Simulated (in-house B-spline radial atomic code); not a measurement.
# Lv²⁺: excited configurations in jj coupling

How much energy does it take to promote electrons of Lv²⁺ to other shells? Each configuration is solved by itself and compared with the reference.

Program: in-house B-spline radial atomic code version 1. Level of theory: Dirac-Hartree-Fock, average of configuration, Fermi nucleus, basis-set limit. These are calculated values, not measurements, unless marked.

## 1. What is computed

- element: livermorium (Z = 116)
- charge: +2
- electrons: 114
- configuration: 1s2 2s2 2p6 3s2 3p6 3d10 4s2 4p6 4d10 4f14 5s2 5p6 5d10 5f14 6s2 6p6 6d10 7s2 7p-2
- Hamiltonian: Dirac-Coulomb
- nucleus: Fermi, rms radius 6.123 fm

In configurations, a minus sign after the shell means j = l − 1/2 and a plus sign j = l + 1/2; the count of electrons follows.

The configuration is taken from the isoelectronic series, and need not be the lowest at this charge.

Input settings:

```ini
Z = 116
electrons = 114.0
configuration = 1s2 2s2 2p6 3s2 3p6 3d10 4s2 4p6 4d10 4f14 5s2 5p6 5d10 5f14 6s2 6p6 6d10 7s2 7p-2
hamiltonian = dirac
method = hf
spin_polarised = False
nucleus = fermi
rms_radius = 6.122588435307758
mass_number = 293
atomic_mass = 293.204583
speed_of_light = 137.035999084
```

The reference is known from an earlier run: -52205.868160 hartree in all. Up to eight levels, counted from the top:

```tsv
orbital	occupation	energy (eV)	<r> (bohr)
6p1/2	2	-178.88	0.8983
5f5/2	6	-161.81	0.6349
5f7/2	8	-152.98	0.6493
6p3/2	4	-112.87	1.116
6d3/2	4	-51.911	1.362
6d5/2	6	-45.739	1.435
7s1/2	2	-41.719	1.938
7p1/2	2	-29.442	2.228
```

## 2. Configuration 1s2 2s2 2p6 3s2 3p6 3d10 4s2 4p6 4d10 4f14 5s2 5p6 5d10 5f14 6s2 6p6 6d-4 6d+5 7s2 7p-2 10g-1

Input settings:

```ini
Z = 116
electrons = 114.0
configuration = 1s2 2s2 2p6 3s2 3p6 3d10 4s2 4p6 4d10 4f14 5s2 5p6 5d10 5f14 6s2 6p6 6d-4 6d+5 7s2 7p-2 10g-1
hamiltonian = dirac
method = hf
spin_polarised = False
nucleus = fermi
rms_radius = 6.122588435307758
mass_number = 293
atomic_mass = 293.204583
speed_of_light = 137.035999084
```

The program writes no log. Results of the run, from its result record (rounded, main fields):

```text
status: converged
iterations: 10
energy [hartree]: {"total": -52204.291811, "kinetic": 77754.603289, "nuclear": -147451.120365, "coulomb": 18214.7297259, "exact_exchange": -722.504460596}
breit [hartree]: {"gaunt": 102.3124, "retardation": -10.1972, "frequency_dependence": -2.970627}
qed [hartree]: {"uehling": -40.73, "wichmann_kroll": 2.615556}
recoil [hartree]: 0.04420366
orbitals [hartree, bohr; first row names the columns]:
  - ["name", "occ", "eps", "<r>"]
  - ["1s1/2", 2.0, -7796.4229, 0.0091518]
  - ["2s1/2", 2.0, -1622.9387, 0.037476]
  - ["2p1/2", 2.0, -1584.5149, 0.028698]
  - ["2p3/2", 4.0, -1094.8452, 0.042825]
  - ["3s1/2", 2.0, -443.87161, 0.10001]
  - ["3p1/2", 2.0, -424.47896, 0.092045]
  - ["3p3/2", 4.0, -304.56574, 0.11715]
  - ["3d3/2", 4.0, -273.75569, 0.099761]
  - ["3d5/2", 6.0, -254.36779, 0.10643]
  - ["4s1/2", 2.0, -132.3177, 0.21485]
  - ["4p1/2", 2.0, -122.57949, 0.20994]
  - ["4p3/2", 4.0, -87.712282, 0.25452]
  - ["4d3/2", 4.0, -72.451893, 0.24566]
  - ["4d5/2", 6.0, -67.028924, 0.2573]
  - ["4f5/2", 6.0, -47.086058, 0.23631]
  - ["4f7/2", 8.0, -45.49091, 0.24168]
  - ["5s1/2", 2.0, -37.472168, 0.42483]
  - ["5p1/2", 2.0, -32.946494, 0.43013]
  - ["5p3/2", 4.0, -22.775358, 0.51479]
  - ["5d3/2", 4.0, -16.071571, 0.54032]
  - ["5d5/2", 6.0, -14.632905, 0.5651]
  - ["5f5/2", 6.0, -6.4746913, 0.63447]
  - ["5f7/2", 8.0, -6.1458907, 0.64838]
  - ["6s1/2", 2.0, -8.8771824, 0.85038]
  - ["6p1/2", 2.0, -7.097496, 0.89625]
  - ["6p3/2", 4.0, -4.6225188, 1.109]
  - ["6d3/2", 4.0, -2.3917622, 1.3373]
  - ["6d5/2", 5.0, -2.1509488, 1.4041]
  - ["7s1/2", 2.0, -1.9435145, 1.8775]
  - ["7p1/2", 2.0, -1.4700503, 2.114]
  - ["10g7/2", 1.0, -0.045122846, 46.499]
sum_r [bohr^k]: {"-1": 1272.431, "1": 103.0535, "2": 2494.614}
energy_minus_base [hartree]: 1.57634891
```

It took 4.6 s on 1 thread, shared host.

energy_minus_base is the energy less that of the reference run.

## 3. Configuration 1s2 2s2 2p6 3s2 3p6 3d10 4s2 4p6 4d10 4f14 5s2 5p6 5d10 5f14 6s2 6p6 6d10 7s2 7p+1 7g+1

Input settings:

```ini
Z = 116
electrons = 114.0
configuration = 1s2 2s2 2p6 3s2 3p6 3d10 4s2 4p6 4d10 4f14 5s2 5p6 5d10 5f14 6s2 6p6 6d10 7s2 7p+1 7g+1
hamiltonian = dirac
method = hf
spin_polarised = False
nucleus = fermi
rms_radius = 6.122588435307758
mass_number = 293
atomic_mass = 293.204583
speed_of_light = 137.035999084
```

Main fields:

```text
status: converged
iterations: 10
energy [hartree]: {"total": -52204.5368003, "kinetic": 77750.8662098, "nuclear": -147458.52383, "coulomb": 18225.8711422, "exact_exchange": -722.75032224}
breit [hartree]: {"gaunt": 102.3026, "retardation": -10.19696, "frequency_dependence": -2.971743}
qed [hartree]: {"uehling": -40.72755, "wichmann_kroll": 2.615377}
recoil [hartree]: 0.04421463
orbitals [hartree, bohr; first row names the columns]:
  - ["name", "occ", "eps", "<r>"]
  - ["1s1/2", 2.0, -7796.3387, 0.0091518]
  - ["2s1/2", 2.0, -1622.8338, 0.037476]
  - ["2p1/2", 2.0, -1584.408, 0.028698]
  - ["2p3/2", 4.0, -1094.7402, 0.042825]
  - ["3s1/2", 2.0, -443.76518, 0.10001]
  - ["3p1/2", 2.0, -424.36862, 0.092046]
  - ["3p3/2", 4.0, -304.46038, 0.11715]
  - ["3d3/2", 4.0, -273.64754, 0.099762]
  - ["3d5/2", 6.0, -254.26236, 0.10643]
  - ["4s1/2", 2.0, -132.21355, 0.21485]
  - ["4p1/2", 2.0, -122.47031, 0.20995]
  - ["4p3/2", 4.0, -87.609184, 0.25451]
  - ["4d3/2", 4.0, -72.346178, 0.24566]
  - ["4d5/2", 6.0, -66.927395, 0.25729]
  - ["4f5/2", 6.0, -46.981066, 0.23631]
  - ["4f7/2", 8.0, -45.387512, 0.24169]
  - ["5s1/2", 2.0, -37.371245, 0.42483]
  - ["5p1/2", 2.0, -32.837058, 0.43023]
  - ["5p3/2", 4.0, -22.677113, 0.5147]
  - ["5d3/2", 4.0, -15.966041, 0.54028]
  - ["5d5/2", 6.0, -14.536747, 0.56463]
  - ["5f5/2", 6.0, -6.3716494, 0.63483]
  - ["5f7/2", 8.0, -6.0490032, 0.64925]
  - ["6s1/2", 2.0, -8.784708, 0.85225]
  - ["6p1/2", 2.0, -6.9868709, 0.90027]
  - ["6p3/2", 4.0, -4.5767608, 1.1123]
  - ["6d3/2", 4.0, -2.2990617, 1.3318]
  - ["6d5/2", 6.0, -2.0940891, 1.4177]
  - ["7s1/2", 2.0, -1.853686, 1.8956]
  - ["7p3/2", 1.0, -1.0382976, 2.7141]
  - ["7g9/2", 1.0, -0.092206042, 21.026]
sum_r [bohr^k]: {"-1": 1272.495, "1": 77.59652, "2": 561.9033}
energy_minus_base [hartree]: 1.33135958
```

It took 2.7 s on 1 thread, shared host.

## 4. Configuration 1s2 2s2 2p6 3s2 3p6 3d10 4s2 4p6 4d10 4f14 5s2 5p6 5d10 5f-5 5f+8 6s2 6p6 6d10 7s2 7p+2 9p+1

Input settings:

```ini
Z = 116
electrons = 114.0
configuration = 1s2 2s2 2p6 3s2 3p6 3d10 4s2 4p6 4d10 4f14 5s2 5p6 5d10 5f-5 5f+8 6s2 6p6 6d10 7s2 7p+2 9p+1
hamiltonian = dirac
method = hf
spin_polarised = False
nucleus = fermi
rms_radius = 6.122588435307758
mass_number = 293
atomic_mass = 293.204583
speed_of_light = 137.035999084
```

Main fields:

```text
status: converged
iterations: 10
energy [hartree]: {"total": -52199.6498725, "kinetic": 77748.4835854, "nuclear": -147397.641555, "coulomb": 18170.3969366, "exact_exchange": -720.888839481}
breit [hartree]: {"gaunt": 102.3134, "retardation": -10.19939, "frequency_dependence": -2.973197}
qed [hartree]: {"uehling": -40.72939, "wichmann_kroll": 2.615495}
recoil [hartree]: 0.04422106
orbitals [hartree, bohr; first row names the columns]:
  - ["name", "occ", "eps", "<r>"]
  - ["1s1/2", 2.0, -7796.8793, 0.0091518]
  - ["2s1/2", 2.0, -1623.407, 0.037476]
  - ["2p1/2", 2.0, -1584.9714, 0.028699]
  - ["2p3/2", 4.0, -1095.32, 0.042825]
  - ["3s1/2", 2.0, -444.37406, 0.10001]
  - ["3p1/2", 2.0, -424.96761, 0.092045]
  - ["3p3/2", 4.0, -305.07187, 0.11715]
  - ["3d3/2", 4.0, -274.2384, 0.099759]
  - ["3d5/2", 6.0, -254.8773, 0.10643]
  - ["4s1/2", 2.0, -132.80606, 0.21482]
  - ["4p1/2", 2.0, -123.0585, 0.20993]
  - ["4p3/2", 4.0, -88.192926, 0.25447]
  - ["4d3/2", 4.0, -72.924762, 0.24559]
  - ["4d5/2", 6.0, -67.51093, 0.25724]
  - ["4f5/2", 6.0, -47.546869, 0.23651]
  - ["4f7/2", 8.0, -45.979075, 0.24159]
  - ["5s1/2", 2.0, -37.910741, 0.42434]
  - ["5p1/2", 2.0, -33.346201, 0.42954]
  - ["5p3/2", 4.0, -23.181717, 0.51346]
  - ["5d3/2", 4.0, -16.375474, 0.53826]
  - ["5d5/2", 6.0, -15.021696, 0.56233]
  - ["5f5/2", 5.0, -6.8037007, 0.62857]
  - ["5f7/2", 8.0, -6.4988126, 0.64241]
  - ["6s1/2", 2.0, -9.1343906, 0.84519]
  - ["6p1/2", 2.0, -7.3014293, 0.89144]
  - ["6p3/2", 4.0, -4.832418, 1.0936]
  - ["6d3/2", 4.0, -2.4759904, 1.2945]
  - ["6d5/2", 6.0, -2.2620929, 1.3744]
  - ["7s1/2", 2.0, -1.9476309, 1.8503]
  - ["7p3/2", 2.0, -1.0504943, 2.6027]
  - ["9p3/2", 1.0, -0.22293356, 9.9883]
sum_r [bohr^k]: {"-1": 1271.97, "1": 67.69392, "2": 176.1559}
energy_minus_base [hartree]: 6.21828737
```

Wall time 1.4 s (1 thread, shared host).

## 5. Configuration 1s2 2s2 2p6 3s2 3p6 3d10 4s2 4p6 4d10 4f14 5s2 5p6 5d10 5f14 6s2 6p6 6d10 7s2 7p-1 9p+1

Input settings:

```ini
Z = 116
electrons = 114.0
configuration = 1s2 2s2 2p6 3s2 3p6 3d10 4s2 4p6 4d10 4f14 5s2 5p6 5d10 5f14 6s2 6p6 6d10 7s2 7p-1 9p+1
hamiltonian = dirac
method = hf
spin_polarised = False
nucleus = fermi
rms_radius = 6.122588435307758
mass_number = 293
atomic_mass = 293.204583
speed_of_light = 137.035999084
```

Main fields:

```text
status: converged
iterations: 10
energy [hartree]: {"total": -52205.0167858, "kinetic": 77752.9395806, "nuclear": -147475.248742, "coulomb": 18240.1478514, "exact_exchange": -722.855475441}
breit [hartree]: {"gaunt": 102.3064, "retardation": -10.19699, "frequency_dependence": -2.971006}
qed [hartree]: {"uehling": -40.72849, "wichmann_kroll": 2.615448}
recoil [hartree]: 0.04420946
orbitals [hartree, bohr; first row names the columns]:
  - ["name", "occ", "eps", "<r>"]
  - ["1s1/2", 2.0, -7796.2021, 0.0091518]
  - ["2s1/2", 2.0, -1622.7046, 0.037476]
  - ["2p1/2", 2.0, -1584.28, 0.028698]
  - ["2p3/2", 4.0, -1094.6113, 0.042825]
  - ["3s1/2", 2.0, -443.63698, 0.10001]
  - ["3p1/2", 2.0, -424.24224, 0.092045]
  - ["3p3/2", 4.0, -304.33195, 0.11715]
  - ["3d3/2", 4.0, -273.51985, 0.099762]
  - ["3d5/2", 6.0, -254.13438, 0.10643]
  - ["4s1/2", 2.0, -132.08528, 0.21485]
  - ["4p1/2", 2.0, -122.34427, 0.20995]
  - ["4p3/2", 4.0, -87.48071, 0.25452]
  - ["4d3/2", 4.0, -72.218616, 0.24566]
  - ["4d5/2", 6.0, -66.799278, 0.25729]
  - ["4f5/2", 6.0, -46.853435, 0.23631]
  - ["4f7/2", 8.0, -45.259559, 0.24169]
  - ["5s1/2", 2.0, -37.242785, 0.42484]
  - ["5p1/2", 2.0, -32.712136, 0.43019]
  - ["5p3/2", 4.0, -22.548483, 0.51475]
  - ["5d3/2", 4.0, -15.839854, 0.54034]
  - ["5d5/2", 6.0, -14.408977, 0.56464]
  - ["5f5/2", 6.0, -6.2454087, 0.63484]
  - ["5f7/2", 8.0, -5.921564, 0.64926]
  - ["6s1/2", 2.0, -8.6564865, 0.85222]
  - ["6p1/2", 2.0, -6.8667864, 0.8997]
  - ["6p3/2", 4.0, -4.4473494, 1.1145]
  - ["6d3/2", 4.0, -2.1892864, 1.3445]
  - ["6d5/2", 6.0, -1.9718112, 1.4219]
  - ["7s1/2", 2.0, -1.7677617, 1.9005]
  - ["7p1/2", 1.0, -1.3486824, 2.1501]
  - ["9p3/2", 1.0, -0.21468765, 10.32]
sum_r [bohr^k]: {"-1": 1272.639, "1": 66.42152, "2": 177.1618}
energy_minus_base [hartree]: 0.851374062
```

Wall time 1.4 s (1 thread, shared host).

## 6. Run with 1s2 2s2 2p6 3s2 3p6 3d10 4s2 4p6 4d10 4f14 5s2 5p6 5d10 5f14 6s2 6p6 6d10 7s1 7p-1 7p+2

Input settings:

```ini
Z = 116
electrons = 114.0
configuration = 1s2 2s2 2p6 3s2 3p6 3d10 4s2 4p6 4d10 4f14 5s2 5p6 5d10 5f14 6s2 6p6 6d10 7s1 7p-1 7p+2
hamiltonian = dirac
method = hf
spin_polarised = False
nucleus = fermi
rms_radius = 6.122588435307758
mass_number = 293
atomic_mass = 293.204583
speed_of_light = 137.035999084
```

Main fields:

```text
status: converged
iterations: 10
energy [hartree]: {"total": -52204.8209358, "kinetic": 77750.5044625, "nuclear": -147486.48605, "coulomb": 18253.596059, "exact_exchange": -722.435407648}
breit [hartree]: {"gaunt": 102.3051, "retardation": -10.19717, "frequency_dependence": -2.971969}
qed [hartree]: {"uehling": -40.7249, "wichmann_kroll": 2.615245}
recoil [hartree]: 0.04421125
orbitals [hartree, bohr; first row names the columns]:
  - ["name", "occ", "eps", "<r>"]
  - ["1s1/2", 2.0, -7796.0834, 0.0091518]
  - ["2s1/2", 2.0, -1622.581, 0.037476]
  - ["2p1/2", 2.0, -1584.1579, 0.028698]
  - ["2p3/2", 4.0, -1094.4896, 0.042825]
  - ["3s1/2", 2.0, -443.5143, 0.10001]
  - ["3p1/2", 2.0, -424.12051, 0.092045]
  - ["3p3/2", 4.0, -304.21136, 0.11715]
  - ["3d3/2", 4.0, -273.3984, 0.099762]
  - ["3d5/2", 6.0, -254.0132, 0.10643]
  - ["4s1/2", 2.0, -131.96323, 0.21485]
  - ["4p1/2", 2.0, -122.2233, 0.20995]
  - ["4p3/2", 4.0, -87.360881, 0.25451]
  - ["4d3/2", 4.0, -72.098029, 0.24566]
  - ["4d5/2", 6.0, -66.678997, 0.25729]
  - ["4f5/2", 6.0, -46.73283, 0.23631]
  - ["4f7/2", 8.0, -45.139126, 0.24169]
  - ["5s1/2", 2.0, -37.120681, 0.42487]
  - ["5p1/2", 2.0, -32.59158, 0.43019]
  - ["5p3/2", 4.0, -22.42902, 0.51466]
  - ["5d3/2", 4.0, -15.719024, 0.54031]
  - ["5d5/2", 6.0, -14.288632, 0.56465]
  - ["5f5/2", 6.0, -6.1246687, 0.63485]
  - ["5f7/2", 8.0, -5.8013689, 0.64927]
  - ["6s1/2", 2.0, -8.5327332, 0.85342]
  - ["6p1/2", 2.0, -6.7463501, 0.8991]
  - ["6p3/2", 4.0, -4.3246741, 1.1091]
  - ["6d3/2", 4.0, -2.0565316, 1.3378]
  - ["6d5/2", 6.0, -1.8397631, 1.4199]
  - ["7s1/2", 1.0, -1.6728206, 1.9176]
  - ["7p1/2", 1.0, -1.1771323, 2.1792]
  - ["7p3/2", 2.0, -0.79893865, 2.8438]
sum_r [bohr^k]: {"-1": 1272.735, "1": 59.87549, "2": 72.84827}
energy_minus_base [hartree]: 1.04722411
```

It took 1.4 s on 1 thread, shared host.

Radial density 4πr²n(r) and radial functions P(r) = rR(r):

```tsv
r (bohr)	4πr²n	7s1/2	7p3/2
0.00141	125.3	0.0856	0.0025
0.00224	172.3	0.0935	0.0054
0.00358	211.4	0.0893	0.0116
0.00570	219.7	0.0623	0.0237
0.00909	193.8	0.0026	0.0444
0.0145	182.9	-0.0807	0.0721
0.0231	225.6	-0.1301	0.0884
0.0369	222.2	-0.0466	0.0495
0.0588	205.2	0.1447	-0.0630
0.0937	237.1	0.1055	-0.1096
0.149	171.4	-0.2204	0.0768
0.238	171.6	0.0136	0.1143
0.380	80.90	0.2988	-0.2086
0.606	65.65	-0.3986	0.0415
0.966	28.10	-0.0741	0.3339
1.54	11.03	0.8237	-0.2491
2.46	2.706	0.6010	-0.6977
3.92	0.4206	0.1213	-0.4183
6.24	0.01091	0.0054	-0.0729
9.95	8.930e-06	0.0000	-0.0021
```

Clear maxima of the radial density (full grid of the record): 0.0045, 0.029, 0.094, 0.19 bohr.

X-ray form factor of the spherical density:

```tsv
sinθ/λ (1/Å)	f (electrons)
0	114.000
0.1	109.204
0.2	99.155
0.3	88.804
0.4	79.580
0.6	65.061
0.8	54.567
1	46.716
1.4	36.187
1.8	29.331
2.5	20.605
4	12.537
6	8.080
```

## 7. Configuration 1s2 2s2 2p6 3s2 3p6 3d10 4s2 4p6 4d10 4f14 5s2 5p6 5d10 5f-6 5f+7 6s2 6p6 6d10 6f+1 7s2 7p-2

Input settings:

```ini
Z = 116
electrons = 114.0
configuration = 1s2 2s2 2p6 3s2 3p6 3d10 4s2 4p6 4d10 4f14 5s2 5p6 5d10 5f-6 5f+7 6s2 6p6 6d10 6f+1 7s2 7p-2
hamiltonian = dirac
method = hf
spin_polarised = False
nucleus = fermi
rms_radius = 6.122588435307758
mass_number = 293
atomic_mass = 293.204583
speed_of_light = 137.035999084
```

Main fields:

```text
status: converged
iterations: 11
energy [hartree]: {"total": -52200.8197509, "kinetic": 77753.5363433, "nuclear": -147433.848984, "coulomb": 18200.9317173, "exact_exchange": -721.438827472}
breit [hartree]: {"gaunt": 102.3272, "retardation": -10.19927, "frequency_dependence": -2.971249}
qed [hartree]: {"uehling": -40.73133, "wichmann_kroll": 2.615641}
recoil [hartree]: 0.04420839
orbitals [hartree, bohr; first row names the columns]:
  - ["name", "occ", "eps", "<r>"]
  - ["1s1/2", 2.0, -7796.5825, 0.0091518]
  - ["2s1/2", 2.0, -1623.1234, 0.037476]
  - ["2p1/2", 2.0, -1584.6916, 0.028699]
  - ["2p3/2", 4.0, -1095.0361, 0.042825]
  - ["3s1/2", 2.0, -444.09389, 0.10001]
  - ["3p1/2", 2.0, -424.70167, 0.092046]
  - ["3p3/2", 4.0, -304.78517, 0.11715]
  - ["3d3/2", 4.0, -273.98208, 0.099764]
  - ["3d5/2", 6.0, -254.58192, 0.10643]
  - ["4s1/2", 2.0, -132.53008, 0.21483]
  - ["4p1/2", 2.0, -122.79332, 0.20992]
  - ["4p3/2", 4.0, -87.915333, 0.25448]
  - ["4d3/2", 4.0, -72.658091, 0.24562]
  - ["4d5/2", 6.0, -67.231432, 0.25722]
  - ["4f5/2", 6.0, -47.299688, 0.23623]
  - ["4f7/2", 8.0, -45.685255, 0.24187]
  - ["5s1/2", 2.0, -37.63907, 0.42439]
  - ["5p1/2", 2.0, -33.120013, 0.42967]
  - ["5p3/2", 4.0, -22.889627, 0.51358]
  - ["5d3/2", 4.0, -16.202545, 0.53856]
  - ["5d5/2", 6.0, -14.695913, 0.56243]
  - ["5f5/2", 6.0, -6.5654368, 0.62881]
  - ["5f7/2", 7.0, -6.2179302, 0.64257]
  - ["6s1/2", 2.0, -8.8702648, 0.84535]
  - ["6p1/2", 2.0, -7.0734039, 0.88898]
  - ["6p3/2", 4.0, -4.5635679, 1.0986]
  - ["6d3/2", 4.0, -2.2594336, 1.3151]
  - ["6d5/2", 6.0, -2.0095389, 1.384]
  - ["6f7/2", 1.0, -0.30952792, 4.7728]
  - ["7s1/2", 2.0, -1.7686919, 1.8616]
  - ["7p1/2", 2.0, -1.2812873, 2.1045]
sum_r [bohr^k]: {"-1": 1272.282, "1": 61.65254, "2": 87.7917}
energy_minus_base [hartree]: 5.04840902
```

It took 1.4 s on 1 thread, shared host.

## 8. Energies above the reference

| net move | configuration | energy above the reference (eV) | largest <r> (bohr) |
| --- | --- | --- | --- |
| 7p1/2 → 9p3/2 | 1s2 2s2 2p6 3s2 3p6 3d10 4s2 4p6 4d10 4f14 5s2 5p6 5d10 5f14 6s2 6p6 6d10 7s2 7p-1 9p+1 | 23.167 | 10.3 |
| 7p1/2, 7s → 2×7p3/2 | 1s2 2s2 2p6 3s2 3p6 3d10 4s2 4p6 4d10 4f14 5s2 5p6 5d10 5f14 6s2 6p6 6d10 7s1 7p-1 7p+2 | 28.496 | 2.84 |
| 2×7p1/2 → 7g9/2, 7p3/2 | 1s2 2s2 2p6 3s2 3p6 3d10 4s2 4p6 4d10 4f14 5s2 5p6 5d10 5f14 6s2 6p6 6d10 7s2 7p+1 7g+1 | 36.228 | 21.0 |
| 6d5/2 → 10g7/2 | 1s2 2s2 2p6 3s2 3p6 3d10 4s2 4p6 4d10 4f14 5s2 5p6 5d10 5f14 6s2 6p6 6d-4 6d+5 7s2 7p-2 10g-1 | 42.895 | 46.5 |
| 5f7/2 → 6f7/2 | 1s2 2s2 2p6 3s2 3p6 3d10 4s2 4p6 4d10 4f14 5s2 5p6 5d10 5f-6 5f+7 6s2 6p6 6d10 6f+1 7s2 7p-2 | 137.37 | 4.77 |
| 5f5/2, 2×7p1/2 → 2×7p3/2, 9p3/2 | 1s2 2s2 2p6 3s2 3p6 3d10 4s2 4p6 4d10 4f14 5s2 5p6 5d10 5f-5 5f+8 6s2 6p6 6d10 7s2 7p+2 9p+1 | 169.21 | 9.99 |

**Reading.** At the bottom stands 7p1/2 → 9p3/2 (23.167 eV), at the top 5f5/2, 2×7p1/2 → 2×7p3/2, 9p3/2 (169.21 eV). 4 of them lie more than 2 % above the ionisation threshold that Koopmans' theorem gives (29.442 eV), where such states can decay by emitting an electron. Two partly filled shells share a symmetry and can mix in the average, which may lower the energy, for: 5f7/2 → 6f7/2; 5f5/2, 2×7p1/2 → 2×7p3/2, 9p3/2. These are averages over configurations, without correlation, not spectroscopic levels.
